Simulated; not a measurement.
**LiY3 on several prototypes: ranking of structure types by relaxed energy from a Python script**

A script is to give a ranking of structure types by relaxed energy; the system is LiY3 on several prototypes.

Computed with an electronic-structure code through its Python package. Level of theory: DFT PBEsol, plane waves, PAW.

## (1) The structure

LiY3 Pm-3m: Symmetry: Pm-3m, No. 221, cubic system. Conventional cell: a = 5.370 Å, b = 5.370 Å, c = 5.370 Å, α = 90.00°, β = 90.00°, γ = 90.00°. Li (site symmetry m-3m) has 6 Y at 2.69 Å as nearest neighbours. Y (site symmetry 4/mmm) has 2 Li at 2.69 Å as nearest neighbours.

LiY3 Fm-3m: It takes space group Fm-3m (No. 225, cubic). The conventional cell has a = 7.810 Å, b = 7.810 Å, c = 7.810 Å, α = 90.00°, β = 90.00°, γ = 90.00°. Li (site symmetry m-3m) is surrounded by 8 Y at 3.38 Å. Y (site symmetry m-3m) is surrounded by 8 Y at 3.38 Å. Y (site symmetry -43m) is surrounded by 4 Li at 3.38 Å and 4 Y at 3.38 Å.

No structure file is read: the coordinates are typed or built in the script.

## (2) The code

prototypes_liy3.py reads:

```python
"""Relaxed energies of LiY3 in several structure types."""

import warnings

import dft as az
import numpy as np


def reo3(first, second, a):
    return (
        az.Lattice.cubic(a)
        .space_group(221)
        .atom(first, [0, 0, 0])
        .atom(second, [0.5, 0, 0])
    )


def cu3au(A, B, a):
    return (
        az.Lattice.cubic(a)
        .space_group(221)
        .atom(A, [0, 0, 0])
        .atom(B, [0, 0.5, 0.5])
    )


def fe3al(first, second, a):
    return (
        az.Lattice.fcc(a)
        .space_group(225)
        .atom(first, [0, 0, 0])
        .atom(second, [0.5, 0.5, 0.5])
        .atom(second, [0.25, 0.25, 0.25])
        .primitive()
    )


def run_phase(name, crystal):
    calc = (
        crystal.calculation()
        .functional("pbesol")
        .basis(520)  # plane waves up to this kinetic energy
        .kpoints(spacing=0.3)  # the mesh must be finer for metals
        .occupations("fermi_dirac", width=0.05)  # fractional filling near the Fermi level
        .stress()
        .band_table()  # levels at the mesh points
    )
    calc = calc.relax(force_tolerance=0.02, cell=True)
    return calc.run(threads=1)


def pressure_gpa(outcome):
    return float(np.trace(outcome.report["stress_gpa"]) / 3)


def volume_per_atom(outcome):
    return abs(np.linalg.det(outcome.lattice.cell_ang)) / len(outcome.lattice.sites)

# starting lattice constants are rough guesses; the relaxation finds the rest
warnings.simplefilter("ignore", az.DeckWarning)

phases = {}
phases["ReO3"] = reo3("Li", "Y", 5.37)
phases["Cu3Au"] = cu3au("Li", "Y", 4.92)
phases["Fe3Al"] = fe3al("Li", "Y", 7.81)

done = {}
for name, crystal in phases.items():
    try:
        done[name] = run_phase(name, crystal)
    except az.NonConvergedError as error:
        print(name, "did not converge:", str(error)[:120])

energy = {name: o.report["energy_sigma0_ev"] / len(o.lattice.sites) for name, o in done.items()}
lowest = min(energy.values())
rows = [(name, len(o.lattice.sites), 1000 * (energy[name] - lowest), pressure_gpa(o), volume_per_atom(o)) for name, o in done.items()]
rows.sort(key=lambda row: row[2])
print("| phase | atoms | dE (meV/atom) | P (GPa) | V (A^3/atom) |")
print("| --- | --- | --- | --- | --- |")
for row in rows:
    print(f"| {row[0]} | {row[1]:d} | {row[2]:.1f} | {row[3]:.2f} | {row[4]:.3f} |")
```

## (3) The input behind the calls

The engine receives this input (first run):

```yaml
crystal:
  lattice:
    bravais: cubic
    a: 5.37
  space_group: 221
  atoms:
    - { symbol: Li, position: [0.0, 0.0, 0.0] }
    - { symbol: "Y", position: [0.5, 0.0, 0.0] }
basis:
  ecutwfc: 520.0
kpoints:
  mp_grid:
    kspacing: 0.3
hamiltonian:
  xc: pbesol
scf:
  occupations:
    method: fermi_dirac
    width: 0.05
relax:
  f_tol: 0.02
  cell: {}
output:
  stress: true
  eigenvalues: true
```

## (4) Launch

On the command line:

```console
$ python prototypes_liy3.py
```

Output:

```text
| phase | atoms | dE (meV/atom) | P (GPa) | V (A^3/atom) |
| --- | --- | --- | --- | --- |
| Fe3Al | 4 | 0.0 | -0.01 | 28.330 |
| Cu3Au | 4 | 6.4 | -0.01 | 28.394 |
| ReO3 | 4 | 866.1 | 0.01 | 38.458 |
```

Wall time 22 s (1 thread of Arm Neoverse V2, shared host); peak memory 0.49 GiB.

## (5) Inputs of later runs

The engine's inputs for the other runs:

Run 2, against run 1:

```diff
@@ -4 +4 @@
-    a: 5.37
+    a: 4.92
@@ -8 +8 @@
-    - { symbol: "Y", position: [0.5, 0.0, 0.0] }
+    - { symbol: "Y", position: [0.0, 0.5, 0.5] }
```

Run 3, against run 1:

```diff
@@ -3,3 +3,3 @@
-    bravais: cubic
-    a: 5.37
-  space_group: 221
+    bravais: fcc
+    a: 7.81
+  space_group: 225
@@ -8 +8,3 @@
-    - { symbol: "Y", position: [0.5, 0.0, 0.0] }
+    - { symbol: "Y", position: [0.5, 0.5, 0.5] }
+    - { symbol: "Y", position: [0.25, 0.25, 0.25] }
+  reduce_to_primitive: true
```

## (6) The engine's runs

From the records of these 3 runs:

```
run  space group at the end  energy from run 3 (meV/atom)  final volume (Å³/atom)  pressure (GPa)  SCF cycles in all  CPU time (s)
  1                   Pm-3m                        866.08                   38.46            0.01                 17           6.4
  2                   Pm-3m                          6.41                   28.39           -0.01                 20           7.2
  3                   Fm-3m                          0.00                   28.33           -0.01                 21           7.6
```

Energies are extrapolated to zero smearing width, as in the script. 

## (7) Path of the relaxation of run 1

The steps of the relaxation:

| step | energy from step 1 (eV/cell) | largest force component (eV/Å) | pressure (GPa) | volume (Å³) |
| --- | --- | --- | --- | --- |
| 1 | 0.0000 | 0.0000 | -0.11 | 154.85 |
| 2 | -0.0003 | 0.0000 | 0.01 | 153.83 |
| 3 | -0.0003 | 0.0000 | 0.01 | 153.83 |

Step 1 is the start.

|  | before | after | change |
| --- | --- | --- | --- |
| a (Å) | 5.370 | 5.358 | -0.2 % |
| b (Å) | 5.370 | 5.358 | -0.2 % |
| c (Å) | 5.370 | 5.358 | -0.2 % |
| volume (Å³/atom) | 38.71 | 38.46 | -0.7 % |
| shortest distance (Å) | 2.685 | 2.679 | -0.2 % |
| space group (0.01 Å) | Pm-3m | Pm-3m | same |

The run keeps the 48 symmetry operations of the start, so it could not have lowered the symmetry.

## (8) How the relaxation of run 3 went

The steps of the relaxation:

| step | E - E(step 1) (eV/cell) | largest force component (eV/Å) | pressure (GPa) | volume (Å³) |
| --- | --- | --- | --- | --- |
| 1 | 0.0000 | 0.0000 | -1.64 | 119.09 |
| 2 | -0.0305 | 0.0000 | 0.23 | 112.56 |
| 3 | -0.0310 | 0.0000 | -0.01 | 113.32 |
| 4 | -0.0310 | 0.0000 | -0.01 | 113.32 |

Step 1 is the start.

Lengths and angles in the start's conventional setting:

|  | before | after | change |
| --- | --- | --- | --- |
| a (Å) | 7.810 | 7.682 | -1.6 % |
| b (Å) | 7.810 | 7.682 | -1.6 % |
| c (Å) | 7.810 | 7.682 | -1.6 % |
| volume (Å³/atom) | 29.77 | 28.33 | -4.8 % |
| shortest distance (Å) | 3.382 | 3.326 | -1.6 % |
| space group (0.01 Å) | Fm-3m | Fm-3m | same |

Forces and stress were held to the start's 48 operations: a distortion of lower symmetry was not tested.

## (9) Results

| quantity | value |
| --- | --- |
| runs compared | 3 |
| lowest | run 3 (Fm-3m) |
| next above it by | 6.4 meV/atom |

Of those tried, run 3 (Fm-3m) is lowest; run 2 (Pm-3m) lies 6.4 meV/atom above it. In run 1, over 1 move the cell shrank by 0.7 % in volume, and the space group stayed Pm-3m. In run 3, the volume shrank by 4.8 % over 2 moves, and the space group stayed Fm-3m. For the metals among these phases the mesh is modest: their energies are good to some meV an atom at best. The smearing is wide enough that free energy and stress hold a thermal part of the electrons. The cells are built on prototypes by substitution, so some may be hypothetical structures. The ranking holds among these prototypes alone, with the symmetry of each kept. Differences under a few tens of meV an atom lie within the error of mesh and functional.
